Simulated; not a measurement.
## CH4BClSe, SMILES C[Se]BCl: a single point in a Gaussian basis

Program: the DFT code, driven from Python.

Contents of `ch4bclse.xyz`:
```text
8

C     0.07770    1.20850    0.21310
Se    1.01790    0.08990   -1.00710
B    -0.09310   -1.51390   -0.47140
Cl    0.55270   -2.53210    0.97050
H     0.42540    2.27980    0.10010
H    -1.04680    1.26860   -0.07270
H     0.17670    0.90550    1.25160
H    -1.01830   -1.76340   -1.03990
```

`ch4bclse_energy.py`:
```python
# -*- coding: utf-8 -*-
"""Single point of CH4BClSe."""

import logging
import sys

import dft as az

logging.basicConfig(stream=sys.stdout, format="%(levelname)s %(message)s")
log = logging.getLogger("dft_job")
log.setLevel(logging.INFO)

params = {
    "basis_set": "cc-pVDZ",
    "xc": "pbe",
}


def main():
    system = az.Crystal.molecule_from_extxyz("ch4bclse.xyz")

    base = system.calculation()
    base = base.basis(gaussian=params["basis_set"])
    base = base.functional(params["xc"])
    print(base.to_yaml())
    done = base.run()
    report = done.report

    log.info("reference energy %16.6f eV" % report["reference_energy_ev"])
    log.info("total energy     %16.6f eV" % report["free_energy_ev"])
    print("occupied (up, down):", report["n_occupied"], " virtual:", report["n_virtual"], " frozen:", report["n_frozen"])

    field = report["mean_field"]
    print("<S^2> =", round(abs(field["state"]["spin_squared"]), 4), " relativity:", field["relativity"])
    print("passes:", field["passes"])
    if "symmetry" in field:
        print("occupied orbitals by irrep:", field["symmetry"]["occupied"])


if __name__ == "__main__":
    main()
```

Running `python ch4bclse_energy.py` prints:
```text
crystal:
  periodic: [false, false, false]
  atoms:
    - { symbol: C, position_ang: [0.0777, 1.2085, 0.2131] }
    - { symbol: Se, position_ang: [1.0179, 0.0899, -1.0071] }
    - { symbol: B, position_ang: [-0.0931, -1.5139, -0.4714] }
    - { symbol: Cl, position_ang: [0.5527, -2.5321, 0.9705] }
    - { symbol: H, position_ang: [0.4254, 2.2798, 0.1001] }
    - { symbol: H, position_ang: [-1.0468, 1.2686, -0.0727] }
    - { symbol: H, position_ang: [0.1767, 0.9055, 1.2516] }
    - { symbol: H, position_ang: [-1.0183, -1.7634, -1.0399] }
basis:
  gaussian:
    orbitals: cc-pVDZ
hamiltonian:
  xc: pbe

INFO reference energy    -79632.924407 eV
INFO total energy        -79632.924407 eV
occupied (up, down): [33, 33]  virtual: [60, 60]  frozen: 0
<S^2> = 0.0  relativity: none
passes: {'evaluations': 15, 'products': 12}
occupied orbitals by irrep: [{'A': 33}, {'A': 33}]
```

These settings explore the input space; basis and method may be short of convergence. The geometry is a force-field or estimated start, not a minimum of this method, and the basis set is short of its limit. Wall time of the script: 2.2 s on 1 thread of Intel(R) Xeon(R) Platinum 8488C (Sapphire Rapids), on a shared host, peak memory 0.2 GiB.

(A comment or docstring line of the script was reworded after the run, the code is as it ran; lines on the test bed's own set-up are left out of the output.)
